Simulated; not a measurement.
# GaP: how the settings move a single-point run

How sensitive is a single-point run of GaP to its settings? A reference run comes first, then six runs with altered input. The cell is built on a prototype (rocksalt) and needn't be the phase found in nature.

Method: reference: DFT, PBEsol, plane waves, PAW.

1 further run of the same task is left out (it didn't finish).

### 1 Starting point

The structure is cubic, space group Fm-3m (No. 225). Conventional cell: a = 5.117 Å, b = 5.117 Å, c = 5.117 Å, α = 90.00°, β = 90.00°, γ = 90.00°. Around Ga (site symmetry m-3m) lie 6 P at 2.56 Å. P (site symmetry m-3m) is surrounded by 6 Ga at 2.56 Å.

Structure file:

```
CELL_PARAMETERS angstrom
0.00000 2.55854 2.55854
2.55854 0.00000 2.55854
2.55854 2.55854 0.00000
ATOMIC_POSITIONS crystal
Ga 0.00000 0.00000 0.00000
P 0.50000 0.50000 0.50000
```

### 2 Reference

Contents of input.yaml:

```yaml
crystal:
  lattice:
    - [0.0, 2.5585353464, 2.5585353464]
    - [2.5585353464, 0.0, 2.5585353464]
    - [2.5585353464, 2.5585353464, 0.0]
  atoms:
    - { symbol: Ga, position: [0.0, 0.0, 0.0] }
    - { symbol: P, position: [0.5, 0.5, 0.5] }
kpoints:
  mp_grid: { grid: [6, 6, 6] }
hamiltonian:
  xc: pbesol
scf:
  occupations: { method: fermi_dirac, width: 0.02 }
  n_extra_bands: 4
output:
  forces: true
  stress: true
  eigenvalues: true
```

On the command line:

```sh
$ dft run input.yaml --threads 4 --pin off --max-ram 3686MiB --backend cpu --events-out ev --progress --plain --runs-dir out
```

The main lines of its log:

```text
[...]
Basis set: ecut = 420 eV, 645 PW (Γ), exchange–correlation on 50×50×50 points (8 copies of the dense FFT grid, shifted against one another)
[...]
k-points: 16 of 216
[...]
SCF iter   1: F=—  HF=-4483.394929 eV  |F-HF|=—  |Δ(HF+E_count)|=         —  Δρ=5.08e-3  dr2=9.80e-3  ethr=1.77e-3  ⟨swp⟩=6.1  Hψ=1345  notcnv=0
preconditioner: auto → none  [insulator: Δε(μ)=0.047 eV  Ē_g=15.639 eV  σ=0.020 eV  W_gap=0.53  n_scr=14 (ndim 8)  ℏωp=27.2 eV  f_vac=0.000  D(μ)=2.07/eV (n_scr^D=14)  ε∞_Penn≈4.0]
SCF iter   2: F=—  HF=-4483.390917 eV  |F-HF|=—  |Δ(HF+E_count)|=   4.01e-3  Δρ=2.00e-3  dr2=6.65e-4  ethr=5.44e-5  ⟨swp⟩=2.9  Hψ=448  notcnv=0
[...]
SCF iter   5: F=—  HF=-4483.390783 eV  |F-HF|=—  |Δ(HF+E_count)|=   5.01e-7  Δρ=4.53e-5  dr2=3.03e-7  ethr=7.44e-8  ⟨swp⟩=1.1  Hψ=209  notcnv=0
SCF iter   6: F=-4483.390783 eV  HF=-4483.390783 eV  |F-HF|=3.06e-9  |Δ(HF+E_count)|=   4.46e-8  Δρ=4.04e-6  dr2=2.69e-9  ethr=5.56e-10  ⟨swp⟩=5.9  Hψ=1044  notcnv=0
[...]
SCF converged after 6 iterations
Free energy (F): -4483.390783 eV
[...]
E sigma→0 (E₀):  -4483.389418 eV
[...]
Fermi energy:    9.576070 eV
[...]
  P = ⅓ Tr σ = -1.6472 GPa (-16.472 kbar)
[...]
```

Wall time 0.67 s (4 threads of Arm Neoverse N1, shared host); peak memory 0.28 GiB.

### 3 Changing settings: occupations.method methfessel_paxton, occupations.width 0.5

Edit input.yaml of step 2 so:

```diff
@@ -13,3 +13,3 @@
 scf:
-  occupations: { method: fermi_dirac, width: 0.02 }
+  occupations: { method: methfessel_paxton, width: 0.5 }
   n_extra_bands: 4
```

On the command line:

```sh
$ dft run input.yaml --threads 4 --pin off --max-ram 3686MiB --backend cpu --events-out ev --progress --plain --runs-dir out
```

Output, shortened:

```text
Warning: RAYON_NUM_THREADS=4 ignored (pool sized by the plan → 4); use --threads N
scf.n_extra_bands = 4 over 9 filled bands (N_el = 18.0): the run solves 13 bands
[...]
Pseudopotentials: kind: paw
Pseudopotential: Ga, paw, valence charge 13, recommended cutoff 420 eV (normal), Ga.paw
Pseudopotential: P, paw, valence charge 5, recommended cutoff 420 eV (normal), P.paw
Functional definition: PBEsol
[...]
Crystal: 2 atoms, lattice volume = 33.497 Å³
Basis set: ecut = 420 eV, 645 PW (Γ), exchange–correlation on 50×50×50 points (8 copies of the dense FFT grid, shifted against one another)
Bands: 13, of which v1, the nominal top of the filled ones, is band 9 counted from 1 (8 counted from 0)
Symmetry: 48 space group operations
Space group: Fm-3m (ITA 225), of the structure as read, at distance tolerance 3.2e-5 Å
k-points: 16 of 216
[...]
SCF iter   1: F=—  HF=-4483.407998 eV  |F-HF|=—  |Δ(HF+E_count)|=         —  Δρ=4.96e-3  dr2=9.38e-3  ethr=1.77e-3  ⟨swp⟩=4.9  Hψ=1111  notcnv=0
[...]
SCF iter   7: F=-4483.404057 eV  HF=-4483.404057 eV  |F-HF|=1.28e-7  |Δ(HF+E_count)|=   1.29e-7  S|Δr|=    0.00e0  Δρ=2.20e-5  dr2=7.88e-8  ethr=5.56e-10  ⟨swp⟩=6.6  Hψ=1056  notcnv=0
[...]
SCF converged after 7 iterations
Stability not checked: this state was not tested for a lower state beside it, because cold or Methfessel-Paxton smearing, or corrected tetrahedra, fill the levels in a way that the test cannot read (fill_not_monotonic; see scf.lower_state_search)
Free energy (F): -4483.404057 eV
[...]
E sigma→0 (E₀):  -4483.399165 eV
Entropy (-TS):   -0.019565 eV (-9.782 meV/atom)
Fermi energy:    9.650445 eV
[...]
--- Forces (eV/Å), atoms counted from 1 ---
  atom   1  Ga    -0.00000000     0.00000000     0.00000000
  atom   2  P      0.00000000    -0.00000000    -0.00000000
[...]
--- Stress (GPa, compression-positive) ---
       -1.558707       0.000000       0.000000
        0.000000      -1.558707      -0.000000
       -0.000000       0.000000      -1.558707
  P = ⅓ Tr σ = -1.5587 GPa (-15.587 kbar)
--- Band table (eV; the first three rows and the last of 16) ---
  k-point 0: bands = ["-5.1481", "-5.1481", "-5.1233", "-5.1233", "-5.1233", "-3.8678", "9.5508", "9.5508", "9.5508", "11.1950", "16.5306", "16.5306", "16.5306"]
[...]
```

Run time: 0.7 s. Hardware: 4 threads of Arm Neoverse N1, shared host; peak memory 0.28 GiB.

Changing the smearing moves the energy by -4.9 meV/atom (σ→0 values). Cost: 7 SCF cycles against 6.

### 4 Changed: preconditioner kerker

Edit input.yaml of step 2 so:

```diff
@@ -15,2 +15,3 @@
   n_extra_bands: 4
+  mixing: { preconditioner: kerker }
 output:
```

On the command line:

```sh
$ dft run input.yaml --threads 4 --pin off --max-ram 3686MiB --backend cpu --events-out ev --progress --plain --runs-dir out
```

Output, shortened:

```text
Warning: RAYON_NUM_THREADS=4 ignored (pool sized by the plan → 4); use --threads N
scf.n_extra_bands = 4 over 9 filled bands (N_el = 18.0): the run solves 13 bands
[...]
[... 4 set-up lines as earlier in the session ...]
[...]
Crystal: 2 atoms, lattice volume = 33.497 Å³
Basis set: ecut = 420 eV, 645 PW (Γ), exchange–correlation on 50×50×50 points (8 copies of the dense FFT grid, shifted against one another)
Bands: 13, of which v1, the nominal top of the filled ones, is band 9 counted from 1 (8 counted from 0)
[... 2 set-up lines as earlier in the session ...]
k-points: 16 of 216
[...]
SCF iter   1: F=—  HF=-4483.394929 eV  |F-HF|=—  |Δ(HF+E_count)|=         —  Δρ=5.08e-3  dr2=9.80e-3  ethr=1.77e-3  ⟨swp⟩=6.1  Hψ=1345  notcnv=0
[...]
SCF iter   7: F=-4483.390783 eV  HF=-4483.390783 eV  |F-HF|=1.17e-7  |Δ(HF+E_count)|=   1.41e-7  Δρ=2.09e-5  dr2=7.07e-8  ethr=5.56e-10  ⟨swp⟩=5.2  Hψ=1009  notcnv=0
[...]
SCF converged after 7 iterations
Free energy (F): -4483.390783 eV
[...]
E sigma→0 (E₀):  -4483.389418 eV
Entropy (-TS):   -0.002730 eV (-1.365 meV/atom)
Fermi energy:    9.576125 eV
[...]
--- Forces (eV/Å), atoms counted from 1 ---
  atom   1  Ga    -0.00000000     0.00000000     0.00000000
  atom   2  P      0.00000000    -0.00000000    -0.00000000
[...]
--- Stress (GPa, compression-positive) ---
       -1.647374      -0.000000      -0.000000
       -0.000000      -1.647374      -0.000000
        0.000000      -0.000000      -1.647374
  P = ⅓ Tr σ = -1.6474 GPa (-16.474 kbar)
--- Band table (eV; the first three rows and the last of 16) ---
  k-point 0: bands = ["-5.1477", "-5.1477", "-5.1230", "-5.1230", "-5.1230", "-3.8685", "9.5495", "9.5495", "9.5495", "11.1945", "16.5302", "16.5302", "16.5302"]
[...]
```

Run time: 0.69 s. Hardware: 4 threads of Arm Neoverse N1, shared host; peak memory 0.28 GiB.

The changed mixing doesn't alter the result here (within 0.5 meV/atom). Cost: 7 SCF cycles against 6.

### 5 Changing settings: mixing.ndim 1

Edit input.yaml of step 2 so:

```diff
@@ -15,2 +15,4 @@
   n_extra_bands: 4
+  mixing: { ndim: 1 }
+  max_iter: 98
 output:
```

On the command line:

```sh
$ dft run input.yaml --threads 4 --pin off --max-ram 3686MiB --backend cpu --events-out ev --progress --plain --runs-dir out
```

Output, shortened:

```text
Warning: RAYON_NUM_THREADS=4 ignored (pool sized by the plan → 4); use --threads N
scf.n_extra_bands = 4 over 9 filled bands (N_el = 18.0): the run solves 13 bands
[...]
[... 4 set-up lines as earlier in the session ...]
[...]
Crystal: 2 atoms, lattice volume = 33.497 Å³
Basis set: ecut = 420 eV, 645 PW (Γ), exchange–correlation on 50×50×50 points (8 copies of the dense FFT grid, shifted against one another)
Bands: 13, of which v1, the nominal top of the filled ones, is band 9 counted from 1 (8 counted from 0)
[... 2 set-up lines as earlier in the session ...]
k-points: 16 of 216
[...]
SCF iter   1: F=—  HF=-4483.394929 eV  |F-HF|=—  |Δ(HF+E_count)|=         —  Δρ=5.08e-3  dr2=9.80e-3  ethr=1.77e-3  ⟨swp⟩=6.1  Hψ=1345  notcnv=0
[...]
SCF iter  16: F=-4483.390783 eV  HF=-4483.390783 eV  |F-HF|=7.18e-10  |Δ(HF+E_count)|=   1.03e-9  Δρ=2.54e-6  dr2=2.30e-9  ethr=2.96e-11  ⟨swp⟩=3.0  Hψ=868  notcnv=0
[...]
SCF converged after 16 iterations
Free energy (F): -4483.390783 eV
[...]
E sigma→0 (E₀):  -4483.389418 eV
Entropy (-TS):   -0.002731 eV (-1.365 meV/atom)
Fermi energy:    9.576098 eV
[...]
--- Forces (eV/Å), atoms counted from 1 ---
  atom   1  Ga    -0.00000000     0.00000000     0.00000000
  atom   2  P      0.00000000    -0.00000000    -0.00000000
[...]
--- Stress (GPa, compression-positive) ---
       -1.647231       0.000000       0.000000
       -0.000000      -1.647231       0.000000
        0.000000       0.000000      -1.647231
  P = ⅓ Tr σ = -1.6472 GPa (-16.472 kbar)
--- Band table (eV; the first three rows and the last of 16) ---
  k-point 0: bands = ["-5.1485", "-5.1485", "-5.1237", "-5.1237", "-5.1237", "-3.8685", "9.5494", "9.5494", "9.5494", "11.1945", "16.5302", "16.5302", "16.5302"]
[...]
```

It took 0.87 s on 4 threads of Arm Neoverse N1, shared host; peak memory 0.28 GiB.

The changed mixing doesn't alter the result here (within 0.5 meV/atom). Cost: 16 SCF cycles against 6.

### 6 Changing settings: dispersion d4

Edit input.yaml of step 2 so:

```diff
@@ -12,2 +12,3 @@
   xc: pbesol
+  dispersion: d4
 scf:
```

On the command line:

```sh
$ dft run input.yaml --threads 4 --pin off --max-ram 3686MiB --backend cpu --events-out ev --progress --plain --runs-dir out
```

Output, shortened:

```text
Warning: RAYON_NUM_THREADS=4 ignored (pool sized by the plan → 4); use --threads N
scf.n_extra_bands = 4 over 9 filled bands (N_el = 18.0): the run solves 13 bands
[...]
[... 4 set-up lines as earlier in the session ...]
[...]
Crystal: 2 atoms, lattice volume = 33.497 Å³
Basis set: ecut = 420 eV, 645 PW (Γ), exchange–correlation on 50×50×50 points (8 copies of the dense FFT grid, shifted against one another)
Bands: 13, of which v1, the nominal top of the filled ones, is band 9 counted from 1 (8 counted from 0)
[... 2 set-up lines as earlier in the session ...]
k-points: 16 of 216
[...]
SCF iter   1: F=—  HF=-4483.954345 eV  |F-HF|=—  |Δ(HF+E_count)|=         —  Δρ=5.08e-3  dr2=9.80e-3  ethr=1.77e-3  ⟨swp⟩=6.1  Hψ=1345  notcnv=0
[...]
SCF iter   6: F=-4483.950199 eV  HF=-4483.950199 eV  |F-HF|=3.06e-9  |Δ(HF+E_count)|=   4.46e-8  Δρ=4.04e-6  dr2=2.69e-9  ethr=5.56e-10  ⟨swp⟩=5.9  Hψ=1044  notcnv=0
[...]
SCF converged after 6 iterations
Free energy (F): -4483.950199 eV
[...]
E sigma→0 (E₀):  -4483.948833 eV
Entropy (-TS):   -0.002731 eV (-1.365 meV/atom)
Fermi energy:    9.576070 eV
[...]
--- Forces (eV/Å), atoms counted from 1 ---
  atom   1  Ga    -0.00000000     0.00000000     0.00000000
  atom   2  P      0.00000000    -0.00000000    -0.00000000
[...]
--- Stress (GPa, compression-positive) ---
       -4.142826      -0.000000      -0.000000
       -0.000000      -4.142826      -0.000000
        0.000000       0.000000      -4.142826
  P = ⅓ Tr σ = -4.1428 GPa (-41.428 kbar)
--- Band table (eV; the first three rows and the last of 16) ---
  k-point 0: bands = ["-5.1486", "-5.1486", "-5.1239", "-5.1239", "-5.1239", "-3.8686", "9.5494", "9.5494", "9.5494", "11.1944", "16.5302", "16.5302", "16.5302"]
[...]
```

It took 0.74 s on 4 threads of Arm Neoverse N1, shared host; peak memory 0.28 GiB.

The energy moves by -279.7 meV/atom, nearly all of it the dispersion term itself (-279.7 meV/atom); that offset belongs to the model and is no gain or loss of stability; the pressure goes from -1.6 to -4.1 GPa.

### 7 Changing settings: eigensolver.kind dense

Edit input.yaml of step 2 so:

```diff
@@ -15,2 +15,3 @@
   n_extra_bands: 4
+  eigensolver: { kind: dense }
 output:
```

On the command line:

```sh
$ dft run input.yaml --threads 4 --pin off --max-ram 3686MiB --backend cpu --events-out ev --progress --plain --runs-dir out
```

Output, shortened:

```text
Warning: RAYON_NUM_THREADS=4 ignored (pool sized by the plan → 4); use --threads N
scf.n_extra_bands = 4 over 9 filled bands (N_el = 18.0): the run solves 13 bands
[...]
[... 4 set-up lines as earlier in the session ...]
[...]
Crystal: 2 atoms, lattice volume = 33.497 Å³
Basis set: ecut = 420 eV, 645 PW (Γ), exchange–correlation on 50×50×50 points (8 copies of the dense FFT grid, shifted against one another)
Bands: 13, of which v1, the nominal top of the filled ones, is band 9 counted from 1 (8 counted from 0)
[... 2 set-up lines as earlier in the session ...]
k-points: 16 of 216
[...]
Eigensolver: Dense (16 Hₖ)
[...]
SCF iter   1: F=—  HF=-4483.394376 eV  |F-HF|=—  |Δ(HF+E_count)|=         —  Δρ=5.77e-3  dr2=1.07e-2  ethr=1.00e-1
[...]
SCF iter   6: F=-4483.390783 eV  HF=-4483.390783 eV  |F-HF|=1.42e-10  |Δ(HF+E_count)|=   1.65e-8  Δρ=1.17e-6  dr2=2.10e-10  ethr=1.17e-10
[...]
SCF converged after 6 iterations
Free energy (F): -4483.390783 eV
[...]
E sigma→0 (E₀):  -4483.389418 eV
Entropy (-TS):   -0.002731 eV (-1.365 meV/atom)
Fermi energy:    9.576082 eV
[...]
--- Forces (eV/Å), atoms counted from 1 ---
  atom   1  Ga    -0.00000000     0.00000000    -0.00000000
  atom   2  P      0.00000000    -0.00000000     0.00000000
[...]
--- Stress (GPa, compression-positive) ---
       -1.647231      -0.000000       0.000000
       -0.000000      -1.647231      -0.000000
        0.000000      -0.000000      -1.647231
  P = ⅓ Tr σ = -1.6472 GPa (-16.472 kbar)
--- Band table (eV; the first three rows and the last of 16) ---
  k-point 0: bands = ["-5.1485", "-5.1485", "-5.1237", "-5.1237", "-5.1237", "-3.8686", "9.5494", "9.5494", "9.5494", "11.1945", "16.5302", "16.5302", "16.5302"]
[...]
```

It took 13 s on 4 threads of Arm Neoverse N1, shared host; peak memory 0.49 GiB.

Energy and cycle count are those of the reference, so the change (solver) left the result and the number of cycles as they were.

### 8 Variant: occupations.method cold, occupations.width 0.001

Edit input.yaml of step 2 so:

```diff
@@ -13,3 +13,3 @@
 scf:
-  occupations: { method: fermi_dirac, width: 0.02 }
+  occupations: { method: cold, width: 0.001 }
   n_extra_bands: 4
```

On the command line:

```sh
$ dft run input.yaml --threads 4 --pin off --max-ram 3686MiB --backend cpu --events-out ev --progress --plain --runs-dir out
```

Output, shortened:

```text
Warning: RAYON_NUM_THREADS=4 ignored (pool sized by the plan → 4); use --threads N
scf.n_extra_bands = 4 over 9 filled bands (N_el = 18.0): the run solves 13 bands
[...]
[... 4 set-up lines as earlier in the session ...]
[...]
Crystal: 2 atoms, lattice volume = 33.497 Å³
Basis set: ecut = 420 eV, 645 PW (Γ), exchange–correlation on 50×50×50 points (8 copies of the dense FFT grid, shifted against one another)
Bands: 13, of which v1, the nominal top of the filled ones, is band 9 counted from 1 (8 counted from 0)
[... 2 set-up lines as earlier in the session ...]
k-points: 16 of 216
[...]
SCF converged after 6 iterations
Stability not checked: this state was not tested for a lower state beside it, because cold or Methfessel-Paxton smearing, or corrected tetrahedra, fill the levels in a way that the test cannot read (fill_not_monotonic; see scf.lower_state_search)
Free energy (F): -4483.388991 eV
[...]
E sigma→0 (E₀):  -4483.388984 eV
Entropy (-TS):   -0.000020 eV (-0.010 meV/atom)
Fermi energy:    9.594129 eV
[...]
--- Forces (eV/Å), atoms counted from 1 ---
  atom   1  Ga    -0.00000000    -0.00000000    -0.00000000
  atom   2  P      0.00000000    -0.00000000    -0.00000000
[...]
--- Stress (GPa, compression-positive) ---
       -1.649472      -0.000000       0.000000
        0.000000      -1.649472       0.000000
       -0.000000      -0.000000      -1.649472
  P = ⅓ Tr σ = -1.6495 GPa (-16.495 kbar)
--- Band table (eV; the first three rows and the last of 16) ---
  k-point 0: bands = ["-5.1486", "-5.1486", "-5.1238", "-5.1238", "-5.1238", "-3.8685", "9.5494", "9.5494", "9.5494", "11.1947", "16.5302", "16.5302", "16.5302"]
[...]
```

Run time: 0.69 s. Hardware: 4 threads of Arm Neoverse N1, shared host; peak memory 0.28 GiB.

Changing the smearing leaves the energy as it was (+0.2 meV/atom).

### 9 Side by side

| run | ending | energy change | pressure (GPa) | gap (eV) | force (eV/Å) | cycles | time |
| --- | --- | --- | --- | --- | --- | --- | --- |
| reference | converged | 0 | -1.6 | 0.00 | 0.00 | 6 | 0.67 s |
| 1: occupations.method methfessel_paxton, occupations.width 0.5 | converged | -4.9 meV/atom (σ→0) | -1.6 | 0.00 | 0.00 | 7 | 0.7 s |
| 2: preconditioner kerker | converged | 0.0 meV/atom | -1.6 | 0.00 | 0.00 | 7 | 0.69 s |
| 3: mixing.ndim 1 | converged | 0.0 meV/atom | -1.6 | 0.00 | 0.00 | 16 | 0.87 s |
| 4: dispersion d4 | converged | -279.7 meV/atom (offset of the dispersion model) | -4.1 | 0.00 | 0.00 | 6 | 0.74 s |
| 5: eigensolver.kind dense | converged | 0.0 meV/atom | -1.6 | 0.00 | 0.00 | 6 | 13 s |
| 6: occupations.method cold, occupations.width 0.001 | converged | +0.2 meV/atom (σ→0) | -1.6 | 0.00 | 0.00 | 6 | 0.69 s |

Residual by cycle in the longest SCF loop of each run; runs are numbered as in the table. The quantity is the density residual dr2, in eV.

```csv
cycle,reference,run 1,run 2,run 3,run 4,run 5,run 6
1,0.0098,0.00938,0.0098,0.0098,0.0098,0.0107,0.00988
2,6.7e-4,0.0033,0.00346,0.00228,6.7e-4,2.5e-4,6.6e-4
4,1.3e-5,3.5e-5,2.7e-5,1.3e-4,1.3e-5,4.5e-8,1.3e-5
5,3.0e-7,7.3e-6,7.8e-6,4.1e-5,3.0e-7,2.1e-8,3.1e-7
6,2.7e-9,2.5e-7,2.0e-7,1.4e-5,2.7e-9,2.1e-10,2.5e-9
8,-,-,-,2.2e-6,-,-,-
9,-,-,-,8.8e-7,-,-,-
11,-,-,-,1.6e-7,-,-,-
12,-,-,-,6.7e-8,-,-,-
13,-,-,-,2.9e-8,-,-,-
15,-,-,-,5.3e-9,-,-,-
16,-,-,-,2.3e-9,-,-,-
```

Of the variants the dearest is «eigensolver.kind dense» (13 s), the cheapest «occupations.method cold, occupations.width 0.001» (0.69 s), on a shared host.
